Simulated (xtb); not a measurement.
**C2H8BBrP− (SMILES CC[BH-](P)Br) at GFN1-xTB**

Aim: the vertical ionisation energy of C2H8BBrP− at GFN1-xTB, from 2 runs. 

The calculation is run with xtb 6.7.1.

4 further runs of the same task are left out: 4 set aside as unsound or not needed.

### 1 The system as given

C2H8BBrP−: 13 atoms, total charge -1, spin state singlet. As SMILES, `CC[BH-](P)Br`. Geometry: relaxed at GFN2-xTB. This is one conformer, not always the lowest.

Bond lengths: C1–C2 1.526 Å, C2–B3 1.632 Å, B3–P4 1.998 Å, B3–Br5 2.036 Å, C1–H6 1.092 Å, C1–H7 1.094 Å, C1–H8 1.091 Å, C2–H9 1.099 Å, C2–H10 1.099 Å, B3–H11 1.204 Å, P4–H12 1.387 Å, P4–H13 1.383 Å. Some angles: C1–C2–B3 112.8°, C2–B3–P4 110.5°, C2–B3–Br5 108.1°, P4–B3–Br5 109.8°, C1–C2–H9 108.5°, C1–C2–H10 108.2°, B3–C2–H9 110.3°, B3–C2–H10 110.8°, C2–C1–H6 109.7°, C2–C1–H7 112.0°.

### 2 Energy and forces at GFN1-xTB

coord reads:

```
$coord angs
    -1.1646900     0.9254000     0.9095200  C
    -0.0694400     0.9550300    -0.1529100  C
     0.9574800    -0.3081300    -0.0365600  B
    -0.0149500    -2.0303700    -0.3224100  P
     2.3978100    -0.0860000    -1.4577600  Br
    -1.7274900    -0.0066600     0.8313700  H
    -1.8616500     1.7618700     0.8036500  H
    -0.7252500     0.9661700     1.9067500  H
     0.4794900     1.9032500    -0.0612500  H
    -0.5507400     0.9765500    -1.1410000  H
     1.5174600    -0.3774200     1.0271400  H
    -0.3187200    -1.8669600    -1.6656800  H
     1.0806700    -2.8127500    -0.6408600  H
$end
```

Started as:

```
$ xtb coord --json --grad --gfn 1 -c -1 > coord.out
```

The log of the run (excerpt; [...] marks lines left out):

```text
* xtb version 6.7.1
[...]
          :  # basis functions                  48          :
[...]
          :  # electrons                        32          :
[...]
          :  Hamiltonian                  GFN1-xTB          :
[...]
          :  net charge                         -1          :
          :  unpaired electrons                  0          :
[...]
   *** convergence criteria satisfied after 11 iterations ***
[...]
         ::                     SUMMARY                     ::
         :::::::::::::::::::::::::::::::::::::::::::::::::::::
         :: total energy             -16.709352261534 Eh    ::
         :: gradient norm              0.032973852728 Eh/a0 ::
         :: HOMO-LUMO gap              4.816372981895 eV    ::
         ::.................................................::
         :: SCC energy               -16.851755982804 Eh    ::
         :: -> electrostatic           0.113310125495 Eh    ::
         :: repulsion energy           0.148033585413 Eh    ::
         :: dispersion energy         -0.005629864585 Eh    ::
         :: halogen bond corr.         0.000000000441 Eh    ::
         :: add. restraining           0.000000000000 Eh    ::
         :: total charge              -1.000000000000 e     ::
         :::::::::::::::::::::::::::::::::::::::::::::::::::::
[...]
        16        2.0000           -0.1478727              -4.0238 (HOMO)
        17                          0.0291258               0.7926 (LUMO)
[...]
     #   Z sym  total        # sym  WBO       # sym  WBO       # sym  WBO
 ---------------------------------------------------------------------------
     1   6 C    3.991 --     2 C    1.010     7 H    0.989     8 H    0.989
                             6 H    0.985
     2   6 C    3.930 --     1 C    1.010    10 H    0.980     9 H    0.979
                             3 B    0.935
     3   5 B    3.676 --     2 C    0.935    11 H    0.935     4 P    0.925
                             5 Br   0.846
     4  15 P    3.028 --    12 H    0.994    13 H    0.993     3 B    0.925
     5  35 Br   0.978 --     3 B    0.846
     6   1 H    1.026 --     1 C    0.985
     7   1 H    1.014 --     1 C    0.989
     8   1 H    1.016 --     1 C    0.989
     9   1 H    1.021 --     2 C    0.979
    10   1 H    1.019 --     2 C    0.980
[...]
          | TOTAL ENERGY              -16.709352261534 Eh   |
          | GRADIENT NORM               0.032973852728 Eh/α |
          | HOMO-LUMO GAP               4.816372981895 eV   |
           -------------------------------------------------
[...]
```

Standard error:

```text
normal termination of xtb
```

It took 0.042 s on 1 thread of Intel Xeon Platinum 8488C (Sapphire Rapids), shared host.

### 3 Doublet neutral C2H8BBrP, same level

.CHRG reads:

```
0
```

.UHF reads:

```
1
```

coord is that of step 2.

Started as:

```
$ xtb --grad --json --gfn1 -- coord > coord.out
```

The log of the run (excerpt; [...] marks lines left out):

```text
* xtb version 6.7.1
[...]
[WARNING] Please study the warnings concerning your input carefully
-1- prog_main_parseArguments: The use of '--gfn1' is discouraged, please use '--gfn 1' next time
########################################################################
[...]
          :  # basis functions                  48          :
[...]
          :  # electrons                        31          :
[...]
          :  Hamiltonian                  GFN1-xTB          :
[...]
          :  net charge                          0          :
          :  unpaired electrons                  1          :
[...]
   *** convergence criteria satisfied after 13 iterations ***
[...]
         ::                     SUMMARY                     ::
         :::::::::::::::::::::::::::::::::::::::::::::::::::::
         :: total energy             -16.434275809569 Eh    ::
         :: gradient norm              0.037940390324 Eh/a0 ::
         :: HOMO-LUMO gap              5.330415154786 eV    ::
         ::.................................................::
         :: SCC energy               -16.576679530839 Eh    ::
         :: -> electrostatic           0.004529568814 Eh    ::
         :: repulsion energy           0.148033585413 Eh    ::
         :: dispersion energy         -0.005629864585 Eh    ::
         :: halogen bond corr.         0.000000000441 Eh    ::
         :: add. restraining           0.000000000000 Eh    ::
         :: total charge               0.000000000000 e     ::
         :::::::::::::::::::::::::::::::::::::::::::::::::::::
[...]
        16        1.0003           -0.4003306             -10.8936 (HOMO)
        17                         -0.2044415              -5.5631 (LUMO)
[...]
          | TOTAL ENERGY              -16.434275809569 Eh   |
          | GRADIENT NORM               0.037940390324 Eh/α |
          | HOMO-LUMO GAP               5.330415154786 eV   |
           -------------------------------------------------
[...]
```

Standard error:

```text
normal termination of xtb
```

It took 0.038 s on 1 thread of Intel Xeon Platinum 8488C (Sapphire Rapids), shared host.

### 4 Outcome

Level: GFN1-xTB.

```
                                             quantity          value
                      singlet C2H8BBrP−: total energy   -16.70935 Eh
                       singlet C2H8BBrP−: HOMO energy       -4.02 eV
                       singlet C2H8BBrP−: LUMO energy        0.79 eV
                     singlet C2H8BBrP−: HOMO–LUMO gap        4.82 eV
                 singlet C2H8BBrP−: dispersion energy  -14.78 kJ/mol
          singlet C2H8BBrP−: largest force on an atom     0.982 eV/Å
               doublet neutral C2H8BBrP: total energy   -16.43428 Eh
              doublet neutral C2H8BBrP: dipole moment         1.89 D
doublet neutral C2H8BBrP: HOMO energy (partly filled)      -10.89 eV
                doublet neutral C2H8BBrP: LUMO energy       -5.56 eV
          doublet neutral C2H8BBrP: dispersion energy  -14.78 kJ/mol
   doublet neutral C2H8BBrP: largest force on an atom     1.663 eV/Å
  vertical detachment energy (to the doublet neutral)       7.485 eV
```

The vertical ionisation energy comes to 7.49 eV (722 kJ/mol). The largest force (singlet C2H8BBrP−) is 0.98 eV/Å: the shape isn't a stationary point for this species at this level. No empirical shift is applied, and without it xTB methods put this difference several eV too high. Mulliken charges (doublet neutral C2H8BBrP) run from -0.13 on C2 to +0.15 on B3.
